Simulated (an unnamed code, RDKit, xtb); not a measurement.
# C3H9NOSi2: which of the isomers drawn lies lowest?

A sample of isomers of C3H9NOSi2 is drawn. Aim: find which of them has the lowest free energy at 298.15 K, then its properties. The sample is small against all isomers, and the most stable one of this formula need not be in it.

Plan: many cheap relaxations first (GFN2-xTB), then density-functional screening, relaxation at PBE-D3(BJ)/def2-SVP, vibrations (at GFN2-xTB) and a final energy. The numbers are computed, not measured.

## (1) Candidates

Isomers were taken from a list of plausible structures; this is a sample, not all of them. That gives 14 candidates.

```tsv
label	SMILES	spin
c233	N[Si@@H]1CCC(=O)[SiH2]1	singlet
c262	N#C[C@@H]([SiH3])CO[SiH3]	singlet
c308	CN[SiH2]C#C[SiH2]O	singlet
c333	CCO[SiH2][SiH2]C#N	singlet
c335	COC([SiH3])([SiH3])C#N	singlet
c356	N#CC([SiH3])([SiH3])CO	singlet
c685	CO[SiH2][Si@H](C)C#N	singlet
c697	C#C[Si@H](NC)O[SiH3]	singlet
c709	CN[Si@H](O)C#C[SiH3]	singlet
c729	C#C[Si@](N)([SiH3])OC	singlet
c744	O=CN/C([SiH3])=C/[SiH3]	singlet
c795	C=C1CN([SiH3])[Si@@H]1O	singlet
c849	CC#C[SiH2]O[SiH2]N	singlet
c930	O=CN[SiH]1C[SiH2]C1	singlet
```

Candidates are built by distance geometry, with a force field where one applies, in up to four conformers (letters a to d).

**Question.** With final energies at CCSD(T)/def2-SVP + MP2/def2-TZVPP - MP2/def2-SVP, which structure will this search put lowest in free energy, and by what margin?

| quantity | value |
| --- | --- |
| lowest structure found | CC#C[SiH2]O[SiH2]N, singlet |
| next finalist | C#C[Si@H](NC)O[SiH3], singlet, 15.1 kcal/mol higher in G |
| share at equilibrium, among the finalists | 100.0 % |

The lowest structure found is `CC#C[SiH2]O[SiH2]N`. The margin of 15.1 kcal/mol over the next finalist is beyond the usual error of the last level; it says nothing of structures that weren't ranked. GFN2-xTB, r2SCAN-D4/def2-SVP, PBE-D3(BJ)/def2-SVP, HF/def2-SVP and MP2/def2-SVP already put its bonding pattern lowest among the structures in one piece; HF/STO-3G favours the singlet N#C[C@@H]([SiH3])CO[SiH3] (c262a, not a finalist). 2 minima inside the window were never screened. Lowest found is not proven lowest: the search is finite, and each finalist counts with one conformer. Only 14 drawn patterns were tried, so whole families of isomers are missing, and the result ranks this sample alone.

Hardware: 4 threads of Arm Neoverse V1. One program was a development build of the unnamed code.
